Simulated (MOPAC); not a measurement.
# AlHBrF (SMILES [F][AlH][Br]): PM6

Aim: the adiabatic ionisation energy of AlHBrF at PM6, from 2 runs. 

The calculation is run with MOPAC 23.2.5.

2 further runs of the same task are left out: 1 that didn't finish, 1 set aside as unsound or not needed.

## Step 1: The structure to begin with

AlHBrF has 4 atoms, charge 0, and is taken as a singlet. SMILES: `[F][AlH][Br]`. All atoms were displaced at random from a relaxed shape. The run starts from this shape.

Bond lengths: F1–Al2 1.606 Å, Al2–Br3 2.263 Å, Al2–H4 1.571 Å. Angles: F1–Al2–Br3 117.7°, F1–Al2–H4 121.0°, Br3–Al2–H4 121.3°.

## Step 2: A geometry optimisation at PM6

albrfh.mop reads:

```
PM6 BONDS GNORM=0.02 CYCLES=300 GRADIENTS DISP AUX(PRECISION=6) THREADS=1
PM6 optimise
[F][AlH][Br]
F      0.767297    -0.798570     1.279113
Al     0.158831     0.065709     0.070535
Br    -1.572657    -0.819079    -1.086340
H      0.714358     1.497210    -0.261288
```

On the command line:

```bash
$ mopac albrfh.mop
```

albrfh.out:

```text
MOPAC v23.2.5
PM6 CALCULATION RESULTS
[...]
 *  GNORM      - EXIT WHEN GRADIENT NORM DROPS BELOW 0.020
[...]
           Empirical Formula: H F Al Br  =     4 atoms
      MOLECULAR POINT GROUP   :   Cs
[...]
 CYCLE:     1 TIME:   0.004 TIME LEFT:  2.00D  GRAD.:    49.824 HEAT: -100.7875
[...]
 CYCLE:    24 TIME:   0.004 TIME LEFT:  2.00D  GRAD.:     0.025 HEAT: -101.6732
[...]
     SCF FIELD WAS ACHIEVED
[...]
                              SUM =       -101.67318 KCAL/MOL = FINAL HEAT OF FORMATION
          TOTAL ENERGY            =       -766.52151 EV
          ELECTRONIC ENERGY       =      -1291.79700 EV
          CORE-CORE REPULSION     =        525.27548 EV
          COSMO AREA              =        105.18 SQUARE ANGSTROMS
          COSMO VOLUME            =         92.62 CUBIC ANGSTROMS
          GRADIENT NORM           =          0.02522          =       0.01261 PER ATOM
          IONIZATION POTENTIAL    =         11.125625 EV
          HOMO LUMO ENERGIES (EV) =        -11.126  0.460
          NO. OF FILLED LEVELS    =          9
          MOLECULAR WEIGHT        =        126.8918         POINT GROUP:  Cs
[...]
                             CARTESIAN COORDINATES
   1    F        0.735078621    -0.825295625     1.258020468
   2   Al        0.142582355     0.102138339     0.045381342
   3   Br       -1.553632476    -0.827154484    -1.064103262
   4    H        0.768916840     1.496659859    -0.237559703
           Empirical Formula: H F Al Br  =     4 atoms
      MOLECULAR POINT GROUP   :   Cs
[...]
              NET ATOMIC CHARGES AND DIPOLE CONTRIBUTIONS
  ATOM NO.   TYPE          CHARGE      No. of ELECS.   s-Pop       p-Pop       d-Pop
    1          F          -0.391516        7.3915     1.96577     5.42575
    2         Al           0.707903        2.2921     0.95653     1.28991     0.04566
    3         Br          -0.261746        7.2617     1.98443     5.27350     0.00382
    4          H          -0.054641        1.0546     1.05464
 DIPOLE           X         Y         Z       TOTAL
 POINT-CHG.     0.854     2.546    -0.811     2.806
 HYBRID        -0.443    -0.668    -0.010     0.801
 SUM            0.411     1.879    -0.821     2.091
[...]
 * JOB ENDED NORMALLY *
[...]
```

Run time: 0.1 s. Hardware: 1 thread of Intel Xeon 6975P-C (Granite Rapids), shared host.

Step by step:

```tsv
step	energy from the first frame kept (eV)	largest force (eV/Å)
0	0.0000	1.7090
1	-0.0236	0.7129
2	-0.0317	0.1556
3	-0.0328	0.1587
4	-0.0341	0.1287
5	-0.0373	0.0757
6	-0.0377	0.0534
7	-0.0383	0.0391
8	-0.0383	0.0223
9	-0.0383	0.0171
10	-0.0384	0.0171
11	-0.0384	0.0060
12	-0.0384	0.0017
13	-0.0384	0.0008
14	-0.0384	0.0008
15	-0.0384	0.0008
16	-0.0384	0.0008
17	-0.0384	0.0008
18	-0.0384	0.0008
19	-0.0384	0.0008
20	-0.0384	0.0008
21	-0.0384	0.0008
22	-0.0384	0.0008
23	-0.0384	0.0008
```

After the run. Bond lengths: F1–Al2 1.638 Å, Al2–Br3 2.230 Å, Al2–H4 1.555 Å. Angles: F1–Al2–Br3 114.1°, F1–Al2–H4 119.8°, Br3–Al2–H4 126.1°.

## Step 3: The doublet cation: a structure relaxation at PM6

input.mop reads:

```
PM6 CHARGE=1 UHF DOUBLET CYCLES=300 GNORM=0.05 DISP AUX(PRECISION=6) THREADS=1
PM6 optimise

F 0.735079 1 -0.825296 1 1.258020 1
Al 0.142582 1 0.102138 1 0.045381 1
Br -1.553632 1 -0.827154 1 -1.064103 1
H 0.768917 1 1.496660 1 -0.237560 1
```

On the command line:

```bash
$ mopac input.mop
```

input.out:

```text
MOPAC v23.2.5
PM6 CALCULATION RESULTS
[...]
 *  GNORM      - EXIT WHEN GRADIENT NORM DROPS BELOW 0.050
[...]
           Empirical Formula: H F Al Br  =     4 atoms
      MOLECULAR POINT GROUP   :   Cs
[...]
 CYCLE:     1 TIME:   0.004 TIME LEFT:  2.00D  GRAD.:   100.195 HEAT:  146.0070
[...]
 CYCLE:    22 TIME:   0.004 TIME LEFT:  2.00D  GRAD.:     0.044 HEAT:  136.7984
[...]
     SCF FIELD WAS ACHIEVED
[...]
                              SUM =        136.79840 KCAL/MOL = FINAL HEAT OF FORMATION
          TOTAL ENERGY            =       -756.18041 EV
          ELECTRONIC ENERGY       =      -1278.77531 EV
          CORE-CORE REPULSION     =        522.59490 EV
          COSMO AREA              =        107.42 SQUARE ANGSTROMS
          COSMO VOLUME            =         95.44 CUBIC ANGSTROMS
          GRADIENT NORM           =          0.04394          =       0.02197 PER ATOM
          IONIZATION POTENTIAL    =         17.286468 EV
          ALPHA SOMO LUMO (EV)    =        -17.847 -4.631
          BETA  SOMO LUMO (EV)    =        -17.286 -9.376
          NO. OF ALPHA ELECTRONS  =          9
          NO. OF BETA  ELECTRONS  =          8
          MOLECULAR WEIGHT        =        126.8918         POINT GROUP:  Cs
[...]
                             CARTESIAN COORDINATES
   1    F        0.622197199    -0.911073284     1.201465754
   2   Al        0.293054354     0.218614572     0.124169513
   3   Br       -1.573545152    -0.866377161    -1.061517837
   4    H        0.657766623     1.615658622    -0.422691969
           Empirical Formula: H F Al Br  =     4 atoms
      MOLECULAR POINT GROUP   :   Cs
[...]
              NET ATOMIC CHARGES AND DIPOLE CONTRIBUTIONS
  ATOM NO.   TYPE          CHARGE      No. of ELECS.   s-Pop       p-Pop       d-Pop
    1          F          -0.292215        7.2922     1.96207     5.33014
    2         Al           0.920112        2.0799     0.96540     1.06920     0.04529
    3         Br           0.351386        6.6486     1.98961     4.65539     0.00361
    4          H           0.020717        0.9793     0.97928
 DIPOLE           X         Y         Z       TOTAL
 POINT-CHG.     1.819     3.934    -0.735     4.396
 HYBRID        -0.479    -0.741    -0.001     0.883
 SUM            1.340     3.193    -0.736     3.540
[...]
                    (S**2)  =    0.751974
[...]
 * JOB ENDED NORMALLY *
[...]
```

Wall time 0.12 s (1 thread of Intel Xeon 6975P-C (Granite Rapids), shared host).

Step by step:

```tsv
step	energy from the first frame kept (eV)	largest force (eV/Å)
0	0.0000	3.5351
1	-0.1832	2.5207
2	-0.2638	1.6539
3	-0.3236	0.7116
4	-0.3479	0.3942
5	-0.3702	0.3720
6	-0.3835	0.3209
7	-0.3934	0.2604
8	-0.3959	0.1658
9	-0.3978	0.1046
10	-0.3984	0.0998
11	-0.3991	0.0587
12	-0.3992	0.0299
13	-0.3992	0.0282
14	-0.3992	0.0111
15	-0.3992	0.0106
16	-0.3993	0.0159
17	-0.3993	0.0101
18	-0.3992	0.0197
19	-0.3993	0.0034
20	-0.3993	0.0029
21	-0.3993	0.0014
```

After the run. Bond lengths: F1–Al2 1.595 Å, Al2–Br3 2.463 Å, Al2–H4 1.544 Å. Angles: F1–Al2–Br3 99.8°, F1–Al2–H4 146.2°, Br3–Al2–H4 114.0°.

## Step 4: Summary of results

At PM6:

| quantity | value |
| --- | --- |
| run 1, PM6: total energy at the end | -28.16915 Eh |
| run 1, PM6: dipole moment | 2.09 D |
| run 1, PM6: HOMO energy | -11.13 eV |
| run 1, PM6: LUMO energy | 0.46 eV |
| run 1, PM6: HOMO–LUMO gap | 11.59 eV |
| run 1, PM6: heat of formation | -101.7 kcal/mol |
| doublet cation: total energy at the end | -27.78912 Eh |
| doublet cation: HOMO energy (over α and β) | -17.29 eV |
| doublet cation: LUMO energy (over α and β) | -9.38 eV |
| doublet cation: heat of formation | 136.8 kcal/mol |
| doublet cation: ⟨S²⟩ | 0.752 |
| adiabatic ionisation energy (to the doublet cation, no zero-point term) | 10.341 eV |

The adiabatic ionisation energy (to the doublet cation, no zero-point term) is 10.34 eV (238 kcal/mol). The optimisation (run 1, PM6) took 23 steps and changed the energy by -0.038 eV. The optimisation (doublet cation) took 21 steps and changed the energy by -0.399 eV.
